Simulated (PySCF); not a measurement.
# Si2HCl3F2 (SMILES F[Si](F)(Cl)[SiH](Cl)Cl): levels of theory compared

Wanted: a comparison of 6 runs (BLYP/6-31G*, PBE/6-31G*, TPSS/6-31G*, r2SCAN/6-31G*, revPBE/6-31G*, CCSD(T)/6-31G*) of Si2HCl3F2. Input form: a Python script.

The results are computed with PySCF 2.14.0.

## 1. The molecule

Si2HCl3F2: 8 atoms, total charge 0, spin state singlet. SMILES: `F[Si](F)(Cl)[SiH](Cl)Cl`. The coordinates come from a PBE0-D4/def2-TZVP relaxation. This is one conformer, not always the lowest.

Bond lengths: F1–Si2 1.582 Å, Si2–F3 1.582 Å, Si2–Cl4 2.023 Å, Si2–Si5 2.337 Å, Si5–Cl6 2.041 Å, Si5–Cl7 2.041 Å, Si5–H8 1.478 Å. Some angles: F1–Si2–F3 106.9°, F1–Si2–Cl4 108.8°, F1–Si2–Si5 110.6°, F3–Si2–Cl4 108.8°, F3–Si2–Si5 110.6°, Cl4–Si2–Si5 111.0°, Si2–Si5–Cl6 107.4°, Si2–Si5–Cl7 107.4°, Cl6–Si5–Cl7 110.6°, Si2–Si5–H8 114.1°.

## 2. The energy at BLYP/6-31G(d) (spherical functions) (run 1)

job.py

```python
from pyscf import gto, dft

molecule = gto.M(
    atom='''
F     -0.505600     0.353600    -2.237100
Si    -0.512800    -0.524100    -0.920800
F      0.111600    -1.927100    -1.300900
Cl    -2.428000    -0.800600    -0.331900
Si     0.738900     0.505800     0.762500
Cl    -0.142700     2.300700     1.169100
Cl     0.678300    -0.709700     2.400500
H      2.152500     0.744200     0.402700
''',
    max_memory=1860,
    charge=0,
    verbose=3,
    basis='6-31g*',
)

mf = dft.RKS(molecule, xc='blyp')
mf.conv_tol = 1e-10
mf.grids.level = 5
mf.kernel()
if not mf.converged:
    mf = mf.newton().run(mf.mo_coeff, mf.mo_occ)

e_final = mf.e_tot
print('E = %.10f Eh' % e_final)
```

Command:

```
$ OMP_NUM_THREADS=1 python job.py
```

The program printed:

```text
converged SCF energy = -2159.99696885327
E = -2159.9969688533 Eh
```

Wall time 49 s (1 thread of Arm Neoverse V1, shared host); peak memory 0.71 GiB.

## 3. A single-point energy at PBE/6-31G(d) (spherical functions) (run 2)

run.py

```python
# F[Si](F)(Cl)[SiH](Cl)Cl
from pyscf import gto, dft

mol = gto.M(
    atom=[
    ('F', (-0.505600, 0.353600, -2.237100)),
    ('Si', (-0.512800, -0.524100, -0.920800)),
    ('F', (0.111600, -1.927100, -1.300900)),
    ('Cl', (-2.428000, -0.800600, -0.331900)),
    ('Si', (0.738900, 0.505800, 0.762500)),
    ('Cl', (-0.142700, 2.300700, 1.169100)),
    ('Cl', (0.678300, -0.709700, 2.400500)),
    ('H', (2.152500, 0.744200, 0.402700)),
],
    max_memory=1860,
    charge=0,
    verbose=3,
    basis='6-31g*',
)

ks = dft.RKS(mol)
ks.xc = 'pbe'
ks.conv_tol = 1e-10
ks.grids.level = 5
ks.kernel()
if not ks.converged:
    ks = ks.newton().run(ks.mo_coeff, ks.mo_occ)

e_final = ks.e_tot
print(f'total energy: {e_final:.8f} hartree')
```

Command:

```
$ OMP_NUM_THREADS=1 python run.py
```

The program printed:

```text
converged SCF energy = -2158.99095059993
total energy: -2158.99095060 hartree
```

Wall time 49 s (1 thread of Arm Neoverse V1, shared host); peak memory 0.71 GiB.

Runs 3 to 5 aren't shown in full; the table further down has their settings and results.

## 4. The energy at CCSD(T)/6-31G(d) (spherical functions) (run 6)

job.py

```python
from pyscf import gto, cc

molecule = gto.Mole()
molecule.atom = [
    ('F', (-0.505600, 0.353600, -2.237100)),
    ('Si', (-0.512800, -0.524100, -0.920800)),
    ('F', (0.111600, -1.927100, -1.300900)),
    ('Cl', (-2.428000, -0.800600, -0.331900)),
    ('Si', (0.738900, 0.505800, 0.762500)),
    ('Cl', (-0.142700, 2.300700, 1.169100)),
    ('Cl', (0.678300, -0.709700, 2.400500)),
    ('H', (2.152500, 0.744200, 0.402700)),
]
molecule.max_memory = 1860
molecule.charge = 0
molecule.verbose = 4
molecule.basis = '6-31g*'
molecule.spin = 0
molecule.build()

hf = molecule.RHF()
hf.conv_tol = 1e-10
hf.kernel()
if not hf.converged:
    hf = hf.newton().run(hf.mo_coeff, hf.mo_occ)

mycc = cc.CCSD(hf, frozen=27)
mycc.kernel()
e_t = mycc.ccsd_t()
etot = mycc.e_tot + e_t
print('Final energy', etot)
```

Command:

```
$ OMP_NUM_THREADS=1 python job.py
```

The program printed:

```text
PySCF version 2.14.0

[... 62 lines left out ...]
converged SCF energy = -2156.02070309297
[... 12 lines left out ...]
Init t2, MP2 energy = -2156.89612779392  E_corr(MP2) -0.875424700947468
[... 12 lines left out ...]
CCSD converged
[... 2 lines left out ...]
Final energy -2156.9678543717155
```

Wall time 3.1 min (1 thread of Arm Neoverse V1, shared host); peak memory 0.94 GiB.

## 5. All runs side by side

| run | level | integration grid | frozen core orbitals | energy (Eh) | dipole moment (D) of the reference | HOMO energy (eV) | LUMO energy (eV) | wall time |
| --- | --- | --- | --- | --- | --- | --- | --- | --- |
| 1 | BLYP/6-31G* (spherical functions) | 5 | – | -2159.996969 | 1.18 | -7.37 | -1.56 | 49 s |
| 2 | PBE/6-31G* (spherical functions) | 5 | – | -2158.990951 | 1.20 | -7.55 | -1.81 | 49 s |
| 3 | TPSS/6-31G* (spherical functions) | 5 | – | -2160.158126 | 1.24 | -7.73 | -1.65 | 93 s |
| 4 | r2SCAN/6-31G* (spherical functions) | 5 | – | -2159.834467 | 1.30 | -7.94 | -1.59 | 92 s |
| 5 | revPBE/6-31G* (spherical functions) | 5 | – | -2159.588904 | 1.21 | -7.51 | -1.70 | 49 s |
| 6 | CCSD(T)/6-31G* (spherical functions) | – | 27 | -2156.967854 | 1.56 | -12.03 | 2.28 | 3.1 min |

## 6. Summary of results

| quantity | value |
| --- | --- |
| run 6: total energy | -2156.96785 Eh |
| run 6: dipole moment (Hartree–Fock density) | 1.56 D |
| run 6: HOMO energy (Hartree–Fock orbitals) | -12.03 eV |
| run 6: LUMO energy (Hartree–Fock orbitals) | 2.28 eV |
| run 6: HOMO–LUMO gap (Hartree–Fock orbitals) | 14.30 eV |
| run 6: correlation energy (27 core orbitals frozen) | -947.2 mEh |
| run 6: (T) correction | -21.47 mEh |
| run 6: T1 diagnostic | 0.012 |

**Reading.** Over runs 1, 2, 3, 4, 5 the dipole moment (its size) runs from 1.18 D (BLYP/6-31G*) to 1.30 D (r2SCAN/6-31G*). Over runs 1, 2, 3, 4, 5 the HOMO–LUMO gap runs from 5.74 eV (PBE/6-31G*) to 6.35 eV (r2SCAN/6-31G*). Totals of different functionals can't be ranked against each other. All runs together took 8.6 min, the longest 3.1 min.
